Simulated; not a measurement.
# Li3Mg: the cost of one run

Method: DFT PBE, scalar-relativistic, plane waves, PAW.

## Step 1: Starting point

It takes space group P6_3/m (No. 176, hexagonal). The conventional cell has a = 5.798 Å, b = 5.798 Å, c = 6.247 Å, α = 90.00°, β = 90.00°, γ = 120.00°. Li (site symmetry m) is surrounded by 1 Mg at 1.68 Å. Mg (site symmetry -6) is surrounded by 3 Li at 1.68 Å.

Structure file:

```cif
data_structure
_symmetry_space_group_name_H-M 'P 1'
_symmetry_Int_Tables_number 1
_cell_length_a 5.7983
_cell_length_b 5.7983
_cell_length_c 6.2465
_cell_angle_alpha 90.000
_cell_angle_beta 90.000
_cell_angle_gamma 120.000
_cell_volume 181.88
loop_
_atom_site_label
_atom_site_type_symbol
_atom_site_fract_x
_atom_site_fract_y
_atom_site_fract_z
_atom_site_occupancy
Li1 Li 0.04550 0.37630 0.25000 1
Li2 Li 0.66920 0.04550 0.75000 1
Li3 Li 0.62370 0.66920 0.25000 1
Li4 Li 0.95450 0.62370 0.75000 1
Li5 Li 0.33080 0.95450 0.25000 1
Li6 Li 0.37630 0.33080 0.75000 1
Mg1 Mg 0.33333 0.66667 0.25000 1
Mg2 Mg 0.66667 0.33333 0.75000 1
```

This is candidate A: BCl3 type (P6_3/m, No. 176).

(A quick probe on a coarse mesh, which set the mesh and smearing, is not shown.)

## Step 3: Coarse relaxation (candidate A)

input.yaml

```yaml
crystal:
  lattice:
    - [5.7983194053, 0.0, 0.0]
    - [-2.8991597027, 5.0214919043, 0.0]
    - [0.0, 0.0, 6.246546736]
  atoms:
    - { symbol: Li, position: [0.0455, 0.3763, 0.25] }
    - { symbol: Li, position: [0.6692, 0.0455, 0.75] }
    - { symbol: Li, position: [0.6237, 0.6692, 0.25] }
    - { symbol: Li, position: [0.9545, 0.6237, 0.75] }
    - { symbol: Li, position: [0.3308, 0.9545, 0.25] }
    - { symbol: Li, position: [0.3763, 0.3308, 0.75] }
    - { symbol: Mg, position: [0.3333333333, 0.6666666667, 0.25] }
    - { symbol: Mg, position: [0.6666666667, 0.3333333333, 0.75] }
basis:
  ecutwfc: 420
kpoints:
  mp_grid: { grid: [3, 3, 4] }
hamiltonian:
  xc: pbe
scf:
  occupations: { method: gaussian, width: 0.1 }
  lower_state_search: "off"
output:
  forces: true
  stress: true
  eigenvalues: true
relax:
  adjacent_minimum: "off"
  f_tol: 0.04
  max_steps: 70
  cell: { stress_tol: 0.4 }
```

The run is started by

```
$ dft run input.yaml --threads 1 --pin off --max-ram 2560MiB --backend cpu --events-out ev --progress --plain --runs-dir out
```

**Question.** How long does this run take on 1 thread of Arm Neoverse V2, shared host, and how much memory does it need?

About 29 s, with a peak of 0.39 GiB.
